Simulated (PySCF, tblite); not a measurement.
**C₄H₅BF radical: geometry, infrared bands and EPR parameters**

Aim: predict the infrared bands and EPR parameters of C₄H₅BF radical (`CC1=C([B]F)C1`).

Computed with tblite 0.8.0 and PySCF 2.14.0, with density-fitted response routines of our own, on a single molecule in the gas phase. Atoms are numbered from 0 throughout.

## Step 1: Starting geometry

11 atoms, charge 0, multiplicity 2; geometry from: force field or distance geometry start.

Bonds of the start (Å): C0–C1 1.47, C1–C2 1.47, C2–B3 1.56, B3–F4 1.44, C2–C5 1.40, C5–C1 1.40, C0–H6 1.11, C0–H7 1.12, C0–H8 1.11, C5–H9 1.10, C5–H10 1.11.

## Step 2: Geometry optimisation with GFN2-xTB

What the job is given:

```
{"job": {"kind": "relax", "xc": "GFN2-xTB", "basis": "xTB"}, "charge": 0, "multiplicity": 2}
C     -1.598700     0.462100    -0.109500
C     -0.274200    -0.178400    -0.035800
C      1.183900    -0.092700     0.085900
B      2.473200     0.772800     0.190800
F      2.387700     2.204800     0.236100
C      0.526900    -1.330600     0.002000
H     -2.392000    -0.311700    -0.189400
H     -1.773100     1.079100     0.806500
H     -1.641200     1.115700    -1.002700
H      0.627500    -1.834900    -0.974200
H      0.485400    -1.883500     0.964400
```

Run with:

```sh
$ OMP_NUM_THREADS=1 python probes_run.py task.json out
```

This one command runs all jobs of the session in turn.

The log of the run:

```text
step      E/eV     max force
  0    -459.87833    5.554
  1    -460.71118    3.095
  2    -460.85418    4.525
  3    -461.00511    0.806
  4    -461.04651    0.575
  5    -461.08433    0.339
  6    -461.09586    0.366
  7    -461.11227    0.450
  8    -461.12457    0.593
  9    -461.15005    1.093
 10    -461.18319    1.014
 11    -461.29302    0.821
 12    -461.34432    0.880
 13    -461.37735    0.520
 14    -461.40073    0.369
 15    -461.41630    0.299
 16    -461.42629    0.319
 17    -461.44706    0.423
 18    -461.46277    0.363
 19    -461.47365    0.280
 20    -461.48006    0.289
 21    -461.48666    0.313
 22    -461.49438    0.325
 23    -461.50255    0.291
 24    -461.50942    0.227
 25    -461.51416    0.183
 26    -461.51911    0.244
 27    -461.52282    0.223
 28    -461.52593    0.197
 29    -461.52847    0.164
 30    -461.53088    0.200
 31    -461.53338    0.203
 32    -461.53648    0.221
 33    -461.54044    0.318
 34    -461.54660    0.352
 35    -461.55334    0.262
 36    -461.55904    0.191
 37    -461.56252    0.342
 38    -461.56540    0.168
 39    -461.56748    0.188
 40    -461.56909    0.148
 41    -461.56991    0.106
 42    -461.57095    0.093
 43    -461.57185    0.103
 44    -461.57259    0.087
 45    -461.57310    0.056
 46    -461.57356    0.072
 47    -461.57393    0.072
 48    -461.57414    0.047
 49    -461.57422    0.022
 50    -461.57424    0.016
 51    -461.57427    0.021
 52    -461.57433    0.032
 53    -461.57442    0.044
 54    -461.57458    0.047
 55    -461.57480    0.045
 56    -461.57508    0.053
 57    -461.57545    0.060
 58    -461.57593    0.079
 59    -461.57648    0.078
 60    -461.57693    0.050
 61    -461.57724    0.035
 62    -461.57748    0.043
 63    -461.57772    0.037
 64    -461.57796    0.043
 65    -461.57815    0.040
 66    -461.57842    0.054
 67    -461.57870    0.059
 68    -461.57897    0.035
 69    -461.57917    0.045
 70    -461.57951    0.061
 71    -461.57977    0.068
 72    -461.58006    0.059
 73    -461.58030    0.048
 74    -461.58056    0.038
 75    -461.58083    0.035
 76    -461.58104    0.029
 77    -461.58114    0.032
 78    -461.58122    0.053
 79    -461.58133    0.038
 80    -461.58146    0.041
 81    -461.58172    0.044
 82    -461.58205    0.047
 83    -461.58300    0.100
 84    -461.58407    0.125
 85    -461.58502    0.115
 86    -461.58508    0.196
 87    -461.58572    0.159
 88    -461.58722    0.075
 89    -461.58799    0.072
 90    -461.58935    0.150
 91    -461.59016    0.071
 92    -461.59073    0.073
 93    -461.59129    0.079
 94    -461.59193    0.070
 95    -461.59250    0.046
 96    -461.59269    0.049
 97    -461.59273    0.036
 98    -461.59277    0.037
 99    -461.59282    0.017
100    -461.59286    0.021
101    -461.59291    0.032
102    -461.59298    0.031
103    -461.59307    0.024
104    -461.59313    0.015
105    -461.59316    0.007
```

Along the way: (not every step is listed)

| step | energy from step 0 (eV) | largest force (eV/Å) |
| --- | --- | --- |
| 0 | 0.0000 | 5.5541 |
| 1 | -0.8329 | 3.0946 |
| 2 | -0.9758 | 4.5251 |
| 3 | -1.1268 | 0.8059 |
| 4 | -1.1682 | 0.5746 |
| 5 | -1.2060 | 0.3390 |
| 6 | -1.2175 | 0.3660 |
| 7 | -1.2339 | 0.4499 |
| 8 | -1.2462 | 0.5931 |
| 17 | -1.5687 | 0.4230 |
| 26 | -1.6408 | 0.2441 |
| 35 | -1.6750 | 0.2618 |
| 44 | -1.6943 | 0.0871 |
| 53 | -1.6961 | 0.0437 |
| 62 | -1.6991 | 0.0427 |
| 71 | -1.7014 | 0.0677 |
| 80 | -1.7031 | 0.0413 |
| 89 | -1.7097 | 0.0724 |
| 98 | -1.7144 | 0.0370 |
| 100 | -1.7145 | 0.0212 |
| 101 | -1.7146 | 0.0323 |
| 102 | -1.7147 | 0.0315 |
| 103 | -1.7147 | 0.0241 |
| 104 | -1.7148 | 0.0147 |
| 105 | -1.7148 | 0.0071 |

Close pairs (by a distance rule), those that changed most:

| bond | before (Å) | after (Å) | change (Å) |
| --- | --- | --- | --- |
| C2–B3 | 1.556 | 1.385 | -0.171 |
| B3–F4 | 1.435 | 1.300 | -0.135 |
| C2–C5 | 1.404 | 1.537 | +0.133 |
| C1–C2 | 1.466 | 1.397 | -0.069 |
| C1–C5 | 1.404 | 1.459 | +0.056 |
| C0–H7 | 1.118 | 1.088 | -0.030 |
| C5–H10 | 1.111 | 1.084 | -0.027 |
| C0–H6 | 1.111 | 1.090 | -0.021 |

The final coordinates are the input of the step that follows.

## Step 3: Infrared spectrum with GFN2-xTB

What the job is given:

```
{"job": {"kind": "ir", "xc": "GFN2-xTB", "basis": "xTB"}, "charge": 0, "multiplicity": 2}
C     -1.656293     0.392279    -0.105931
C     -0.361740    -0.169184     0.305270
C      0.993287     0.166441     0.254132
B      2.064653     1.043399     0.211335
F      3.038012     1.855099     0.501055
C      0.528452    -1.260187    -0.078565
H     -2.469435    -0.213297     0.295639
H     -1.761724     1.412389     0.258715
H     -1.756434     0.401553    -1.197843
H      0.595533    -1.599181    -1.111463
H      0.791112    -2.026641     0.641691
```

The log of the run:

```text
mode    cm-1     km/mol
  1      88.1      5.91
  2      92.2      1.25
  3     109.1      2.74
  4     204.1     15.23
  5     252.5      6.65
  6     308.3      8.24
  7     427.5     43.31
  8     633.1     36.69
  9     747.8      8.17
 10     916.2      2.47
 11     979.2      7.51
 12     987.8      7.55
 13    1022.1      6.04
 14    1042.6      6.16
 15    1105.5    124.14
 16    1147.1     29.44
 17    1387.6      0.55
 18    1448.8     23.08
 19    1461.8      3.92
 20    1468.5      4.18
 21    1543.5    107.73
 22    1839.0    704.97
 23    2894.7     41.08
 24    2946.5     81.35
 25    2995.6     28.72
 26    3012.7     44.37
 27    3023.6     30.91
```

The strongest bands and the atoms that carry them (share of the mass-weighted mode):

| cm⁻¹ | km/mol | atoms |
| --- | --- | --- |
| 428 | 43.3 | B3 41 %, C2 23 %, C5 12 % |
| 633 | 36.7 | F4 39 %, C1 20 %, C5 18 % |
| 1106 | 124.1 | C1 22 %, C5 17 %, C2 13 %, C0 12 % |
| 1544 | 107.7 | C1 49 %, B3 18 %, C5 15 % |
| 1839 | 705.0 | B3 49 %, C2 38 % |
| 2895 | 41.1 | H8 92 % |
| 2946 | 81.3 | H9 90 % |
| 3013 | 44.4 | H10 91 % |

## Step 4: EPR parameters: B3LYP/pcH-1

The job, as its differences from that of step 3:

```diff
@@ -1,2 +1,2 @@
-{"job": {"kind": "ir", "xc": "GFN2-xTB", "basis": "xTB"}, "charge": 0, "multiplicity": 2}
+{"job": {"kind": "epr", "basis": "pcH-1"}, "charge": 0, "multiplicity": 2}
 C     -1.656293     0.392279    -0.105931
```

Level: UKS B3LYP, pcH-1 on B C F H, non-relativistic, mean-field spin-orbit, GIAO.

The log of the run:

```text
UKS, coarse grid
  cycle   1  E = -279.97212750  |g| = 4.06e-01
  cycle   2  E = -279.82318509  |g| = 6.81e-01
  cycle   3  E = -280.03993519  |g| = 1.34e-01
  cycle   4  E = -280.04895996  |g| = 4.99e-02
  cycle   5  E = -280.05023142  |g| = 1.37e-02
  cycle   6  E = -280.05035839  |g| = 5.24e-03
  cycle   7  E = -280.05039176  |g| = 2.49e-03
  cycle   8  E = -280.05039863  |g| = 1.08e-03
  cycle   9  E = -280.05039934  |g| = 5.30e-04
UKS, final grid
  cycle   1  E = -280.05040793  |g| = 8.10e-04
  cycle   2  E = -280.05040747  |g| = 1.37e-03
  cycle   3  E = -280.05040821  |g| = 8.15e-05
  cycle   4  E = -280.05040821  |g| = 2.53e-05
E = -280.05040821 Eh   <S^2> = 0.7693 (exact 0.7500)
g shifts (ppm)      1          2          3
  rmc          -142       -142       -142
  gc             33          5         25
  oz_so       -1432        -89       1349
  total       -1541       -226       1232
hyperfine (MHz)  atom isotope    a_iso     a_fc   dipolar eigenvalues
    0   13C      -1.72      -1.72     -2.13     -1.52      3.65
    1   13C     172.69     172.69    -57.91    -53.32    111.23
    2   13C     -13.86     -13.86    -18.12      4.62     13.51
    3   11B      53.97      53.97    -24.17    -23.73     47.90
    4   19F      76.64      76.64   -101.32    -90.56    191.89
    5   13C      -3.45      -3.45     -3.37     -0.33      3.70
    6    1H      30.42      30.42     -4.42     -3.70      8.12
    7    1H       9.21       9.21     -3.82     -3.29      7.11
    8    1H      95.84      95.84     -3.28     -1.87      5.15
    9    1H      24.55      24.55     -3.31     -1.01      4.32
   10    1H      27.76      27.76     -3.61     -2.85      6.45
```

Wall time 21 s (1 thread of Arm Neoverse V2, shared host); peak memory 0.69 GiB.

Principal g values 2.00078, 2.00209, 2.00355; g(iso) = 2.00214, against 2.00232 for a free electron.

Mean a(iso) over the nuclei that a row names, and the largest dipolar term of the row (other rows stand at the frozen geometry):

| nuclei | isotope | a(iso) (MHz) | a(iso) (G, at g = 2.0023) | largest dipolar term (MHz) |
| --- | --- | --- | --- | --- |
| C1 | 13C | 172.7 | 61.6 | 111.2 |
| F4 | 19F | 76.6 | 27.3 | 191.9 |
| B3 | 11B | 54.0 | 19.3 | 47.9 |
| H6, H7, H8 | 1H | 45.2 | 16.1 | 8.1 |
| H9, H10 | 1H | 26.2 | 9.3 | 6.5 |
| C2 | 13C | -13.9 | -4.9 | -18.1 |
| C5 | 13C | -3.4 | -1.2 | 3.7 |
| C0 | 13C | -1.7 | -0.6 | 3.7 |

Mulliken spin populations:

| atom | value (e) |
| --- | --- |
| C0 | -0.04 |
| C1 | 0.67 |
| C2 | -0.11 |
| B3 | 0.41 |
| F4 | 0.02 |
| C5 | -0.04 |
| H6 | 0.01 |
| H7 | 0.00 |
| H8 | 0.05 |
| H9 | 0.02 |
| H10 | 0.01 |

In first order the couplings over 0.8 MHz of 19F, 11B, 1H give 96 distinct lines over 152.1 G, if the averaged nuclei exchange fast; the same motion can average rows kept apart here too.

Orbitals, density, ELF and potential are computed afterwards from the orbital file.

ELF in a plane through or near 7 of the atoms.

Values, 10 rows by 14 columns:
```
0.00 0.00 0.00 0.00 0.00 0.00 0.00 0.00 0.00 0.00 0.00 0.00 0.00 0.00
0.00 0.00 0.00 0.00 0.00 0.01 0.02 0.01 0.00 0.00 0.00 0.00 0.00 0.00
0.00 0.00 0.00 0.00 0.01 0.21 0.51 0.16 0.02 0.00 0.00 0.00 0.00 0.00
0.00 0.00 0.00 0.00 0.04 0.46 0.44 0.56 0.29 0.00 0.01 0.00 0.00 0.00
0.00 0.00 0.00 0.02 0.27 0.75 0.72 0.86 0.49 0.33 0.84 0.17 0.00 0.00
0.00 0.00 0.10 0.20 0.39 0.54 0.62 0.37 0.93 0.56 0.95 0.37 0.00 0.00
0.00 0.03 0.68 0.69 0.27 0.61 0.37 0.08 0.78 0.93 0.18 0.02 0.00 0.00
0.00 0.01 0.45 0.84 0.42 0.04 0.02 0.01 0.98 0.99 0.27 0.00 0.00 0.00
0.00 0.00 0.01 0.09 0.02 0.00 0.00 0.00 0.07 0.14 0.00 0.00 0.00 0.00
0.00 0.00 0.00 0.00 0.00 0.00 0.00 0.00 0.00 0.00 0.00 0.00 0.00 0.00
```
The map spans 11.7 Å across and 9.3 Å up, centred on the molecule. Atoms in the plane (x, y in Å): C0 (1.6, -0.6), C1 (0.3, 0.1), C2 (-1.0, -0.1), B3 (-2.2, -0.8), F4 (-3.2, -1.5), C5 (-0.4, 1.3), H7 (1.6, -1.6).

On the surface of density 0.002 e/bohr³ the electrostatic potential runs from -0.86 V near C1 to 1.41 V near B3.

The spin density lies nearest to C1 45 %; B3 29 %; C2 10 % (both signs).

## Step 5: What came out

```
                                                                  quantity                  value
                                 strongest single infrared mode (GFN2-xTB)  1839 cm⁻¹, 705 km/mol
                                              zero-point energy (GFN2-xTB)          48.7 kcal/mol
                                                            g(iso) (B3LYP)                2.00214
                                                                      ⟨S²⟩     0.769 (exact 0.75)
                                        largest a(iso) (averaged by class)   13C on C1, 172.7 MHz
potential on the surface of density 0.002 e/bohr³, 1st and 99th percentile     -0.86 V and 1.41 V
```

In words: Over 105 steps the energy fell by 1.715 eV; of the close pairs, C2–B3 changed most, 1.556 to 1.385 Å. All 27 modes are real, so the xTB geometry is a minimum. The strongest single mode, at 1839 cm⁻¹, moves mainly B3 and C2. Unscaled tight-binding wavenumbers are off by several per cent, some by more. Its intensities can rank the bands wrongly. C1 carries the largest spin population, 0.67 e. The isotropic g lies 0.2 ppt below the free-electron value. The conformer search found further structures of the same energy, which may be mirror or relabelled copies of this one.
